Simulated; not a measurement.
Working through a rigid scan of one bond length of BGeH6NO, SMILES NB[O][GeH3]

Program: an electronic-structure code through its Python package.

Input file `bgeh6no.xyz`:
```text
10

N     1.54750   -1.08490    0.28220
B     0.34770   -0.80380   -0.61280
O    -0.00670    0.57030   -0.96850
Ge   -1.19920    1.08350    0.26650
H     1.99070   -0.16840    0.51670
H     2.23700   -1.61780   -0.29360
H    -0.27360   -1.70460   -1.05980
H    -2.44110    0.15530    0.22240
H    -1.64680    2.53740   -0.02990
H    -0.55550    1.03290    1.67680
```

The cells in order, each with its output:

```python
import warnings

import dft as az
import numpy as np
```

```python
warnings.simplefilter("ignore", az.DeckWarning)
```

```python
molecule = az.Crystal.molecule_from_extxyz("bgeh6no.xyz")
```

```python
symbols = [site.symbol for site in molecule.cartesian_sites]
start = np.array([site.position_ang for site in molecule.cartesian_sites])
axis = (start[7] - start[3]) / np.linalg.norm(start[7] - start[3])
moving = [7]
lengths, energies = [1.365, 1.427, 1.489, 1.551, 1.613, 1.675, 1.737, 1.83], []
for length in lengths:
    xyz = start.copy()
    xyz[moving] += (length - np.linalg.norm(start[7] - start[3])) * axis
    point = az.Crystal.molecule()
    for symbol, place in zip(symbols, xyz):
        point = point.atom(symbol, place.tolist())
    base = (
        point.calculation()
        .basis(gaussian="def2-SVP")
        .functional("r2scan")
    )
    data = base.run(threads=1).report
    energies.append(data["free_energy_ev"])
    print(f"r = {length:6.3f} A  E = {energies[-1]:.5f} eV  <S^2> = {abs(data['mean_field']['state']['spin_squared']):.3f}")

# quartic fit about the minimum
fit = np.polynomial.Polynomial.fit(lengths, np.array(energies) - min(energies), 4).convert()
roots = [r.real for r in fit.deriv().roots() if abs(r.imag) < 1e-9 and fit.deriv(2)(r.real) > 0]
r_e = min(roots, key=lambda r: abs(r - lengths[int(np.argmin(energies))]))
print(f"minimum of the fit at {r_e:.4f} A, force constant {fit.deriv(2)(r_e):.2f} eV/A^2")
```

    r =  1.365 A  E = -60817.72865 eV  <S^2> = 0.000
    r =  1.427 A  E = -60817.93591 eV  <S^2> = 0.000
    r =  1.489 A  E = -60818.03810 eV  <S^2> = 0.000
    r =  1.551 A  E = -60818.05949 eV  <S^2> = 0.000
    r =  1.613 A  E = -60818.01921 eV  <S^2> = 0.000
    r =  1.675 A  E = -60817.93231 eV  <S^2> = 0.000
    r =  1.737 A  E = -60817.81067 eV  <S^2> = 0.000
    r =  1.830 A  E = -60817.58292 eV  <S^2> = 0.000
    minimum of the fit at 1.5387 A, force constant 16.98 eV/A^2

What to keep in mind:
- The settings weren't tested for convergence.
- The rest of the molecule is held rigid at a force-field or estimated start geometry, and the basis set is modest; single-reference methods fail as a bond breaks.
- The orbitals are restricted, so S² is zero by construction.
- Timing: 45 s on 1 thread of Arm Neoverse V2, on a shared host, peak memory 0.23 GiB.
